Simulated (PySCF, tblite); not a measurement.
# C7H4FN: changes of charge, electronic excitations, part 2 of 2

tblite 0.8.0 and PySCF 2.14.0. Atoms count from 0. The steps go on from the part before.

### Step 11. Harmonic vibrations (C7H4FN+ (doublet), N#C[C]1C=C(F)C=C[CH+]1): PBE0-D3(BJ)/def2-SVP

What the job is given:

```
{"job": {"xc": "PBE0", "basis": "def2-SVP", "d3": "d3bj", "grid": 2, "kind": "hessian"}, "charge": 1, "multiplicity": 2}
N      3.457652    -1.161919    -0.291492
C      2.347427    -0.825952    -0.218458
C      0.999838    -0.391706    -0.120266
C      0.741059     1.031488    -0.017157
C     -0.569540     1.517930     0.086186
C     -1.620401     0.626198     0.089966
C     -1.342907    -0.779524    -0.014021
F     -2.344354    -1.586714    -0.006762
C     -0.045111    -1.298398    -0.119025
H      1.592203     1.718139    -0.021194
H     -0.749756     2.592159     0.163427
H     -2.664094     0.943728     0.169651
H      0.110834    -2.376337    -0.194912
```

Log:

```text
coarse grid: 12232 points
cycle   1  E = -422.4281006181  dE =  1.885e+00  |g| = 4.678e-01  |ddm| = 3.294e+00
cycle   2  E = -421.4168734970  dE =  1.011e+00  |g| = 1.320e+00  |ddm| = 1.588e+00
cycle   3  E = -422.4855520213  dE = -1.069e+00  |g| = 3.320e-01  |ddm| = 1.430e+00
cycle   4  E = -422.5365847705  dE = -5.103e-02  |g| = 8.158e-02  |ddm| = 2.698e-01
cycle   5  E = -422.5406676066  dE = -4.083e-03  |g| = 4.883e-02  |ddm| = 1.476e-01
cycle   6  E = -422.5418138370  dE = -1.146e-03  |g| = 1.511e-02  |ddm| = 6.457e-02
cycle   7  E = -422.5419924615  dE = -1.786e-04  |g| = 1.221e-02  |ddm| = 3.323e-02
cycle   8  E = -422.5421219103  dE = -1.294e-04  |g| = 4.519e-03  |ddm| = 2.038e-02
cycle   9  E = -422.5421736796  dE = -5.177e-05  |g| = 3.041e-03  |ddm| = 1.488e-02
cycle  10  E = -422.5422079583  dE = -3.428e-05  |g| = 2.566e-03  |ddm| = 1.347e-02
cycle  11  E = -422.5422304233  dE = -2.247e-05  |g| = 1.326e-03  |ddm| = 1.194e-02
cycle  12  E = -422.5422429080  dE = -1.248e-05  |g| = 1.042e-03  |ddm| = 1.118e-02
cycle  13  E = -422.5422470128  dE = -4.105e-06  |g| = 5.197e-04  |ddm| = 6.913e-03
final grid: 122544 points
cycle  14  E = -422.5997737265  dE = -2.512e-05  |g| = 4.085e-03  |ddm| = 2.547e-02
cycle  15  E = -422.5997688906  dE =  4.836e-06  |g| = 5.720e-03  |ddm| = 1.091e-02
cycle  16  E = -422.5997823321  dE = -1.344e-05  |g| = 9.432e-04  |ddm| = 6.725e-03
cycle  17  E = -422.5997827568  dE = -4.247e-07  |g| = 4.296e-04  |ddm| = 1.195e-03
cycle  18  E = -422.5997829197  dE = -1.629e-07  |g| = 2.214e-04  |ddm| = 5.423e-04
cycle  19  E = -422.5997831374  dE = -2.177e-07  |g| = 1.695e-04  |ddm| = 9.996e-04
cycle  20  E = -422.5997833357  dE = -1.983e-07  |g| = 1.020e-04  |ddm| = 1.405e-03
cycle  21  E = -422.5997834003  dE = -6.459e-08  |g| = 7.976e-05  |ddm| = 9.340e-04
cycle  22  E = -422.5997834145  dE = -1.413e-08  |g| = 2.853e-05  |ddm| = 4.009e-04
cycle  23  E = -422.5997834169  dE = -2.423e-09  |g| = 1.367e-05  |ddm| = 1.914e-04
cycle  24  E = -422.5997834173  dE = -4.198e-10  |g| = 1.034e-05  |ddm| = 5.298e-05
cycle  25  E = -422.5997834174  dE = -1.131e-10  |g| = 3.736e-06  |ddm| = 3.038e-05
cycle  26  E = -422.5997834174  dE = -9.436e-12  |g| = 3.636e-06  |ddm| = 1.123e-05
converged SCF energy = -422.5997834174

mode    cm-1
  1     123.3
  2     146.1
  3     195.1
  4     347.7
  5     383.7
  6     408.7
  7     414.6
  8     513.1
  9     575.9
 10     611.2
 11     632.2
 12     704.3
 13     809.6
 14     912.4
 15     927.5
 16     947.6
 17     996.5
 18    1021.1
 19    1099.3
 20    1132.9
 21    1186.0
 22    1274.9
 23    1369.3
 24    1422.0
 25    1444.4
 26    1514.4
 27    1558.9
 28    1640.9
 29    2340.9
 30    3231.9
 31    3235.2
 32    3248.3
 33    3250.0
ZPE 236.979  H(298)-E 258.431  G(298)-E 151.525 kJ/mol  S 358.57 J/(mol K)
```

Run time: 18 min. Hardware: 1 thread of Arm Neoverse V2, shared host; peak memory 2.4 GiB.

Zero-point energy 236.98 kJ/mol (xTB gave 221.53).

### Step 12. Single point (C₇H₄FN): wB97X-D3(BJ)/ma-def2-TZVP

Geometry: PBE0-D3(BJ)/def2-SVP, that of another charge or spin state.

Settings changed since step 11:

```diff
@@ -1,2 +1,2 @@
-{"job": {"xc": "PBE0", "basis": "def2-SVP", "d3": "d3bj", "grid": 2, "kind": "hessian"}, "charge": 1, "multiplicity": 2}
+{"job": {"kind": "sp", "xc": "wB97X", "basis": "ma-def2-TZVP", "d3": "d3bj", "grid": 2}, "charge": 0, "multiplicity": 1}
 N      3.457652    -1.161919    -0.291492
```

Log:

```text
coarse grid: 12232 points
cycle   1  E = -423.9299459309  dE =  1.980e+00  |g| = 6.904e-01  |ddm| = 3.739e+00
cycle   2  E = -423.8795517331  dE =  5.039e-02  |g| = 9.263e-01  |ddm| = 1.431e+00
cycle   3  E = -424.0397061617  dE = -1.602e-01  |g| = 1.024e-01  |ddm| = 6.681e-01
cycle   4  E = -424.0412623261  dE = -1.556e-03  |g| = 6.551e-02  |ddm| = 1.720e-01
cycle   5  E = -424.0421176310  dE = -8.553e-04  |g| = 1.132e-02  |ddm| = 7.551e-02
cycle   6  E = -424.0421441797  dE = -2.655e-05  |g| = 3.631e-03  |ddm| = 1.922e-02
cycle   7  E = -424.0421472050  dE = -3.025e-06  |g| = 8.213e-04  |ddm| = 6.183e-03
final grid: 122544 points
cycle   8  E = -424.0201107768  dE = -6.154e-05  |g| = 4.835e-03  |ddm| = 1.432e-01
cycle   9  E = -424.0201116974  dE = -9.206e-07  |g| = 4.421e-03  |ddm| = 1.136e-02
cycle  10  E = -424.0201141582  dE = -2.461e-06  |g| = 4.703e-04  |ddm| = 2.370e-03
cycle  11  E = -424.0201141968  dE = -3.854e-08  |g| = 2.135e-04  |ddm| = 1.026e-03
cycle  12  E = -424.0201142073  dE = -1.057e-08  |g| = 5.625e-05  |ddm| = 3.417e-04
cycle  13  E = -424.0201142080  dE = -6.384e-10  |g| = 3.496e-05  |ddm| = 9.546e-05
converged SCF energy = -424.0201142080
```

Wall time 34 s (1 thread of Arm Neoverse V2, shared host); peak memory 1.5 GiB.

### Step 13. Single point (C7H4FN+ (doublet), N#C[C]1C=C(F)C=C[CH+]1): wB97X-D3(BJ)/ma-def2-TZVP

Geometry: PBE0-D3(BJ)/def2-SVP.

Settings changed since step 12:

```diff
@@ -1,2 +1,2 @@
-{"job": {"kind": "sp", "xc": "wB97X", "basis": "ma-def2-TZVP", "d3": "d3bj", "grid": 2}, "charge": 0, "multiplicity": 1}
+{"job": {"kind": "sp", "xc": "wB97X", "basis": "ma-def2-TZVP", "d3": "d3bj", "grid": 2}, "charge": 1, "multiplicity": 2}
 N      3.457652    -1.161919    -0.291492
```

Log:

```text
final grid: 122544 points
cycle   1  E = -423.6569723819  dE = -1.943e-02  |g| = 1.681e-01  |ddm| = 4.498e-01
cycle   2  E = -423.6580496657  dE = -1.077e-03  |g| = 1.727e-01  |ddm| = 2.999e-01
cycle   3  E = -423.6705929775  dE = -1.254e-02  |g| = 4.379e-02  |ddm| = 1.298e-01
cycle   4  E = -423.6714196022  dE = -8.266e-04  |g| = 9.345e-03  |ddm| = 3.531e-02
cycle   5  E = -423.6715821012  dE = -1.625e-04  |g| = 5.710e-03  |ddm| = 1.948e-02
cycle   6  E = -423.6716497196  dE = -6.762e-05  |g| = 2.679e-03  |ddm| = 1.302e-02
cycle   7  E = -423.6716625745  dE = -1.285e-05  |g| = 1.105e-03  |ddm| = 5.476e-03
cycle   8  E = -423.6716676479  dE = -5.073e-06  |g| = 7.588e-04  |ddm| = 3.876e-03
cycle   9  E = -423.6716707008  dE = -3.053e-06  |g| = 6.142e-04  |ddm| = 2.163e-03
cycle  10  E = -423.6716738466  dE = -3.146e-06  |g| = 5.040e-04  |ddm| = 2.445e-03
cycle  11  E = -423.6716784710  dE = -4.624e-06  |g| = 3.405e-04  |ddm| = 4.805e-03
cycle  12  E = -423.6716802889  dE = -1.818e-06  |g| = 2.296e-04  |ddm| = 3.079e-03
cycle  13  E = -423.6716810108  dE = -7.219e-07  |g| = 1.736e-04  |ddm| = 1.880e-03
cycle  14  E = -423.6716813866  dE = -3.758e-07  |g| = 1.067e-04  |ddm| = 1.742e-03
cycle  15  E = -423.6716814714  dE = -8.475e-08  |g| = 6.021e-05  |ddm| = 8.499e-04
cycle  16  E = -423.6716814885  dE = -1.715e-08  |g| = 2.772e-05  |ddm| = 3.764e-04
cycle  17  E = -423.6716814919  dE = -3.359e-09  |g| = 1.608e-05  |ddm| = 1.668e-04
converged SCF energy = -423.6716814919
```

Wall time 96 s (1 thread of Arm Neoverse V2, shared host); peak memory 1.7 GiB.

### Step 14. Single point (C₇H₄FN): wB97X-D3(BJ)/ma-def2-TZVP in acetonitrile

Geometry: PBE0-D3(BJ)/def2-SVP.

What the job is given:

```
{"job": {"kind": "sp", "xc": "wB97X", "basis": "ma-def2-TZVP", "d3": "d3bj", "grid": 2, "solvent": "acetonitrile"}, "charge": 0, "multiplicity": 1}
N      3.442070    -1.165662    -0.443311
C      2.354108    -0.791225    -0.302363
C      1.009220    -0.327167    -0.129815
C      0.740856     1.049429    -0.103901
C     -0.569355     1.487615     0.063563
C     -1.611786     0.573539     0.203960
C     -1.323637    -0.786943     0.173969
F     -2.314203    -1.663005     0.304118
C     -0.029287    -1.258361     0.010270
H      1.559399     1.761335    -0.215923
H     -0.784545     2.557680     0.084438
H     -2.645674     0.896536     0.336217
H      0.162444    -2.331435    -0.007856
```

Log:

```text
final grid: 122544 points
cycle   1  E = -424.0385579305  dE = -1.205e-03  |g| = 4.836e-02  |ddm| = 3.637e-01
cycle   2  E = -424.0383842804  dE =  1.737e-04  |g| = 6.013e-02  |ddm| = 1.812e-01
cycle   3  E = -424.0391100825  dE = -7.258e-04  |g| = 6.371e-03  |ddm| = 3.658e-02
cycle   4  E = -424.0391322958  dE = -2.221e-05  |g| = 3.225e-03  |ddm| = 5.043e-02
cycle   5  E = -424.0391363333  dE = -4.037e-06  |g| = 5.771e-04  |ddm| = 1.659e-02
cycle   6  E = -424.0391366914  dE = -3.581e-07  |g| = 3.506e-04  |ddm| = 3.088e-03
cycle   7  E = -424.0391367801  dE = -8.870e-08  |g| = 1.590e-04  |ddm| = 1.273e-03
cycle   8  E = -424.0391367956  dE = -1.559e-08  |g| = 4.882e-05  |ddm| = 5.510e-04
cycle   9  E = -424.0391367972  dE = -1.579e-09  |g| = 1.569e-05  |ddm| = 2.972e-04
converged SCF energy = -424.0391367972
```

It took 33 s on 1 thread of Arm Neoverse V2, shared host; peak memory 1.7 GiB.

### Step 15. Single point (C7H4FN+ (doublet), N#C[C]1C=C(F)C=C[CH+]1): wB97X-D3(BJ)/ma-def2-TZVP in acetonitrile

Geometry: PBE0-D3(BJ)/def2-SVP.

What the job is given:

```
{"job": {"kind": "sp", "xc": "wB97X", "basis": "ma-def2-TZVP", "d3": "d3bj", "grid": 2, "solvent": "acetonitrile"}, "charge": 1, "multiplicity": 2}
N      3.457652    -1.161919    -0.291492
C      2.347427    -0.825952    -0.218458
C      0.999838    -0.391706    -0.120266
C      0.741059     1.031488    -0.017157
C     -0.569540     1.517930     0.086186
C     -1.620401     0.626198     0.089966
C     -1.342907    -0.779524    -0.014021
F     -2.344354    -1.586714    -0.006762
C     -0.045111    -1.298398    -0.119025
H      1.592203     1.718139    -0.021194
H     -0.749756     2.592159     0.163427
H     -2.664094     0.943728     0.169651
H      0.110834    -2.376337    -0.194912
```

Log:

```text
final grid: 122544 points
cycle   1  E = -423.7678772897  dE = -2.502e-03  |g| = 6.208e-02  |ddm| = 3.938e-01
cycle   2  E = -423.7670752549  dE =  8.020e-04  |g| = 8.001e-02  |ddm| = 1.992e-01
cycle   3  E = -423.7697039943  dE = -2.629e-03  |g| = 8.092e-03  |ddm| = 4.796e-02
cycle   4  E = -423.7698318694  dE = -1.279e-04  |g| = 5.298e-03  |ddm| = 4.843e-02
cycle   5  E = -423.7698983410  dE = -6.647e-05  |g| = 2.896e-03  |ddm| = 2.406e-02
cycle   6  E = -423.7699425319  dE = -4.419e-05  |g| = 2.519e-03  |ddm| = 8.732e-03
cycle   7  E = -423.7700079503  dE = -6.542e-05  |g| = 1.938e-03  |ddm| = 1.345e-02
cycle   8  E = -423.7700549223  dE = -4.697e-05  |g| = 1.384e-03  |ddm| = 1.264e-02
cycle   9  E = -423.7700865957  dE = -3.167e-05  |g| = 1.013e-03  |ddm| = 1.220e-02
cycle  10  E = -423.7701031344  dE = -1.654e-05  |g| = 5.056e-04  |ddm| = 1.138e-02
cycle  11  E = -423.7701065400  dE = -3.406e-06  |g| = 2.776e-04  |ddm| = 5.099e-03
cycle  12  E = -423.7701072685  dE = -7.285e-07  |g| = 1.497e-04  |ddm| = 2.428e-03
cycle  13  E = -423.7701073802  dE = -1.117e-07  |g| = 5.802e-05  |ddm| = 9.384e-04
cycle  14  E = -423.7701074008  dE = -2.060e-08  |g| = 3.953e-05  |ddm| = 4.133e-04
cycle  15  E = -423.7701074065  dE = -5.743e-09  |g| = 2.505e-05  |ddm| = 1.952e-04
converged SCF energy = -423.7701074065
```

It took 77 s on 1 thread of Arm Neoverse V2, shared host; peak memory 1.7 GiB.

### Step 16. Changes of charge: wB97X-D3(BJ)/ma-def2-TZVP

This step combines the energies above: geometries from PBE0-D3(BJ)/def2-SVP, zero-point and thermal terms from PBE0-D3(BJ)/def2-SVP.

What the job is given:

```
{"job": {"kind": "rx", "dirs": [1], "geom": {"xc": "PBE0", "basis": "def2-SVP", "d3": "d3bj", "grid": 1}, "hess": 1, "level": {"xc": "wB97X", "basis": "ma-def2-TZVP", "d3": "d3bj", "solvents": ["acetonitrile"]}}, "charge": 0, "multiplicity": 1}
N      3.442070    -1.165662    -0.443311
C      2.354108    -0.791225    -0.302363
C      1.009220    -0.327167    -0.129815
C      0.740856     1.049429    -0.103901
C     -0.569355     1.487615     0.063563
C     -1.611786     0.573539     0.203960
C     -1.323637    -0.786943     0.173969
F     -2.314203    -1.663005     0.304118
C     -0.029287    -1.258361     0.010270
H      1.559399     1.761335    -0.215923
H     -0.784545     2.557680     0.084438
H     -2.645674     0.896536     0.336217
H      0.162444    -2.331435    -0.007856
```

Output (the driver's rows laid out field by field):

```text
ionisation and electron attachment, wB97X-D3(BJ)/ma-def2-TZVP // PBE0-D3(BJ)/def2-SVP

row 1
  change                  oxidation
  charge                  1
  multiplicity            2
  vertical_ev             9.8642
  vertical_s2             0.774
  formula                 C7H4FN
  smiles                  N#C[C]1C=C(F)C=C[CH+]1
  kept                    yes
  pieces                  1
  point_group             Cs
  adiabatic_electronic_ev 9.7083
  adiabatic_ev            9.6614
  free_energy_ev          9.6332
  s2                      0.774
  bonds_moved             2 3 1.403 1.45; 5 6 1.391 1.437; 6 7 1.329 1.286; 2 8 1.402 1.383
  spin_on                 3 C 0.431; 6 C 0.277; 5 C 0.213; 4 C -0.102
  charge_moved            3 C 0.167; 0 N 0.151; 6 C 0.145; 7 F 0.122
  vertical_back_ev        9.4813
  relaxation_parent_ev    0.227
  relaxation_ion_ev       0.1558
  reorganisation_ev       0.3828
  solution                solvent acetonitrile, absolute_potential_v 7.2455, solvation_parent_kj -28.04, solvation_ion_kj -258.42
```

Run time: 38 min. Hardware: 1 thread of Arm Neoverse V2, shared host; peak memory 1.7 GiB.

Energy taken up on oxidation, or given off on reduction (eV; adiabatic with zero-point energy):

```csv
change,product,vertical,adiabatic,free energy,reorganisation,⟨S²⟩
oxidation (multiplicity 2),N#C[C]1C=C(F)C=C[CH+]1,9.86,9.66,9.63,0.38,0.77
```

On oxidation to multiplicity 2 charge changes most on C3 (+0.17 e), N0 (+0.15 e), C6 (+0.14 e); the spin sits on C3 (0.43), C6 (0.28), C5 (0.21); the bond C2–C3 goes from 1.403 to 1.450 Å; the absolute potential is 7.25 V in acetonitrile.

### Step 17. Electronic excitations: TDDFT B3LYP/def2-SVPD

Settings changed since step 16:

```diff
@@ -1,2 +1,2 @@
-{"job": {"kind": "rx", "dirs": [1], "geom": {"xc": "PBE0", "basis": "def2-SVP", "d3": "d3bj", "grid": 1}, "hess": 1, "level": {"xc": "wB97X", "basis": "ma-def2-TZVP", "d3": "d3bj", "solvents": ["acetonitrile"]}}, "charge": 0, "multiplicity": 1}
+{"job": {"kind": "uv", "xc": "B3LYP", "basis": "def2-SVPD", "nstates": 6, "ntriplets": 0}, "charge": 0, "multiplicity": 1}
 N      3.442070    -1.165662    -0.443311
```

With the program's defaults for keys left out, this is: TDDFT B3LYP/def2-SVPD, vertical, gas phase, core orbitals frozen in the response.

Log:

```text
coarse grid: 12232 points
cycle   1  E = -423.2910549127  dE =  1.453e+00  |g| = 5.754e-01  |ddm| = 1.181e+01
cycle   2  E = -423.0856848640  dE =  2.054e-01  |g| = 1.135e+00  |ddm| = 3.077e+00
cycle   3  E = -423.3523700215  dE = -2.667e-01  |g| = 2.293e-01  |ddm| = 1.670e+00
cycle   4  E = -423.3634301747  dE = -1.106e-02  |g| = 6.599e-02  |ddm| = 4.857e-01
cycle   5  E = -423.3642512534  dE = -8.211e-04  |g| = 2.458e-02  |ddm| = 1.601e-01
cycle   6  E = -423.3644058070  dE = -1.546e-04  |g| = 6.745e-03  |ddm| = 8.925e-02
cycle   7  E = -423.3644175834  dE = -1.178e-05  |g| = 1.825e-03  |ddm| = 2.017e-02
cycle   8  E = -423.3644184433  dE = -8.599e-07  |g| = 4.756e-04  |ddm| = 6.554e-03
final grid: 122544 points
cycle   9  E = -423.4369085177  dE = -3.724e-05  |g| = 5.308e-03  |ddm| = 2.780e-01
cycle  10  E = -423.4369013301  dE =  7.188e-06  |g| = 8.071e-03  |ddm| = 3.708e-02
cycle  11  E = -423.4369148377  dE = -1.351e-05  |g| = 1.025e-03  |ddm| = 1.936e-02
cycle  12  E = -423.4369150216  dE = -1.839e-07  |g| = 4.442e-04  |ddm| = 2.638e-03
cycle  13  E = -423.4369150585  dE = -3.690e-08  |g| = 1.611e-04  |ddm| = 7.791e-04
cycle  14  E = -423.4369150640  dE = -5.503e-09  |g| = 4.500e-05  |ddm| = 5.330e-04
cycle  15  E = -423.4369150644  dE = -4.407e-10  |g| = 1.794e-05  |ddm| = 1.417e-04
converged SCF energy = -423.4369150644

Static polarisability (au): isotropic 85.843, principal 48.379 87.212 121.939

Singlet excitations
state   eV       nm        f      main configurations
  1   4.9479    250.6   0.03491   H->L 0.56, H-1->L 0.20, H-1->L+1 0.14
  2   5.5398    223.8   0.18091   H-1->L 0.51, H->L 0.29, H->L+1 0.16
  3   6.2275    199.1   0.00001   H-2->L 0.97
  4   6.4399    192.5   0.33043   H->L+1 0.61, H-1->L 0.24
  5   6.6552    186.3   0.46336   H-1->L+1 0.74, H->L 0.09
  6   6.9067    179.5   0.00019   H->L+3 0.60, H-1->L+3 0.21, H->L+2 0.10
```

Run time: 31 s. Hardware: 1 thread of Arm Neoverse V2, shared host; peak memory 1.1 GiB.

Frontier orbitals and where they lie:

```csv
orbital,eV,atoms
HOMO−3,-9.95,"N0 27 %, C1 24 %, C5 12 %"
HOMO−2,-9.62,"N0 49 %, C1 38 %, C2 5 %"
HOMO−1,-8.03,"C8 25 %, C4 19 %, C2 12 %"
HOMO,-7.72,"C3 21 %, C6 17 %, C5 15 %"
LUMO,-2.11,"C5 18 %, C2 17 %, C8 13 %"
LUMO+1,-1.26,"C3 20 %, C4 20 %, C6 18 %"
LUMO+2,0.19,"C4 14 %, C1 14 %, H10 12 %"
```

With each of the 6 states as a Gaussian band of 0.4 eV half-width at 1/e, the curve within the window shown has maxima at 224 nm (ε 7,600), 189 nm (ε 30,000) L/(mol cm). Beyond the last state computed it falls off for lack of states. The curve at chosen wavelengths:

```json
{"nm": "172", "ε (L/mol/cm)": "3147"}
{"nm": "177", "ε (L/mol/cm)": "10652"}
{"nm": "181", "ε (L/mol/cm)": "19578"}
{"nm": "186", "ε (L/mol/cm)": "28524"}
{"nm": "190", "ε (L/mol/cm)": "29670"}
{"nm": "195", "ε (L/mol/cm)": "23685"}
{"nm": "199", "ε (L/mol/cm)": "16544"}
{"nm": "204", "ε (L/mol/cm)": "9384"}
{"nm": "208", "ε (L/mol/cm)": "6514"}
{"nm": "213", "ε (L/mol/cm)": "5949"}
{"nm": "217", "ε (L/mol/cm)": "6679"}
{"nm": "222", "ε (L/mol/cm)": "7501"}
{"nm": "226", "ε (L/mol/cm)": "7470"}
{"nm": "231", "ε (L/mol/cm)": "6553"}
{"nm": "235", "ε (L/mol/cm)": "5453"}
{"nm": "240", "ε (L/mol/cm)": "4099"}
{"nm": "244", "ε (L/mol/cm)": "3226"}
{"nm": "249", "ε (L/mol/cm)": "2428"}
{"nm": "253", "ε (L/mol/cm)": "1959"}
{"nm": "258", "ε (L/mol/cm)": "1494"}
{"nm": "262", "ε (L/mol/cm)": "1178"}
{"nm": "267", "ε (L/mol/cm)": "838"}
{"nm": "271", "ε (L/mol/cm)": "613"}
{"nm": "276", "ε (L/mol/cm)": "392"}
{"nm": "280", "ε (L/mol/cm)": "263"}
{"nm": "285", "ε (L/mol/cm)": "152"}
```

Further results of this job:

```csv
property,computed
dipole moment (D),4.06
polarisability (Å³),12.72
HOMO–LUMO gap (eV),5.61
−ε(HOMO) (eV),7.72
```

### Step 18. Spectra of the species

Settings changed since step 17:

```diff
@@ -1,2 +1,2 @@
-{"job": {"kind": "uv", "xc": "B3LYP", "basis": "def2-SVPD", "nstates": 6, "ntriplets": 0}, "charge": 0, "multiplicity": 1}
+{"job": {"kind": "rx", "dirs": [1], "geom": {"xc": "PBE0", "basis": "def2-SVP", "d3": "d3bj", "grid": 1}, "hess": 1, "level": {"xc": "wB97X", "basis": "ma-def2-TZVP", "d3": "d3bj", "solvents": ["acetonitrile"]}, "spectra": true}, "charge": 0, "multiplicity": 1}
 N      3.442070    -1.165662    -0.443311
```

Log:

```text
uv N#Cc1cccc(F)c1 +0: TDDFT B3LYP/def2-SVPD, vertical, gas phase, core orbitals frozen in the response
```

It took 31 s on 1 thread of Arm Neoverse V2, shared host; peak memory 1.1 GiB.

This step only lists the spectra that were run on the species above.

### Step 19. Outcome

This closing draws on all 2 parts.

| quantity | value |
| --- | --- |
| strongest single infrared mode (GFN2-xTB) | 2381 cm⁻¹, 184 km/mol |
| zero-point energy (GFN2-xTB) | 55.2 kcal/mol |
| point group | Cs |
| rotational constants (main isotopes) | 3.39, 1.19, 0.88 GHz |
| surface potential, least and greatest | -1.65 V and 1.47 V |
| ionisation energy (wB97X-D3(BJ)/ma-def2-TZVP) | vertical 9.86 eV, adiabatic 9.66 eV |
| lowest singlet (B3LYP/def2-SVPD) | 4.95 eV (251 nm), f = 0.035 |
| brightest single state of those computed | state 5, 6.66 eV, f = 0.463 |

In words: All 33 modes are real, so the xTB geometry is a minimum. The strongest single mode, at 2381 cm⁻¹, moves mainly C1 and N0. Unscaled tight-binding wavenumbers are off by several per cent, some by more. Its intensities can rank the bands wrongly. Over 3 steps the energy fell by 0.044 eV; of the close pairs, C1–C2 changed most, 1.416 to 1.433 Å (PBE0/def2-SVP). At wB97X-D3(BJ)/ma-def2-TZVP, relaxation with the zero-point term after oxidation moves the energy taken up from 9.86 eV (vertical) to 9.66 eV (adiabatic, with zero-point energy). The lowest singlet, at 4.95 eV, is HOMO→LUMO 0.56, HOMO−1→LUMO 0.20 and is weak; of the 6 states computed, the strongest absorption comes from state 5 at 6.66 eV.
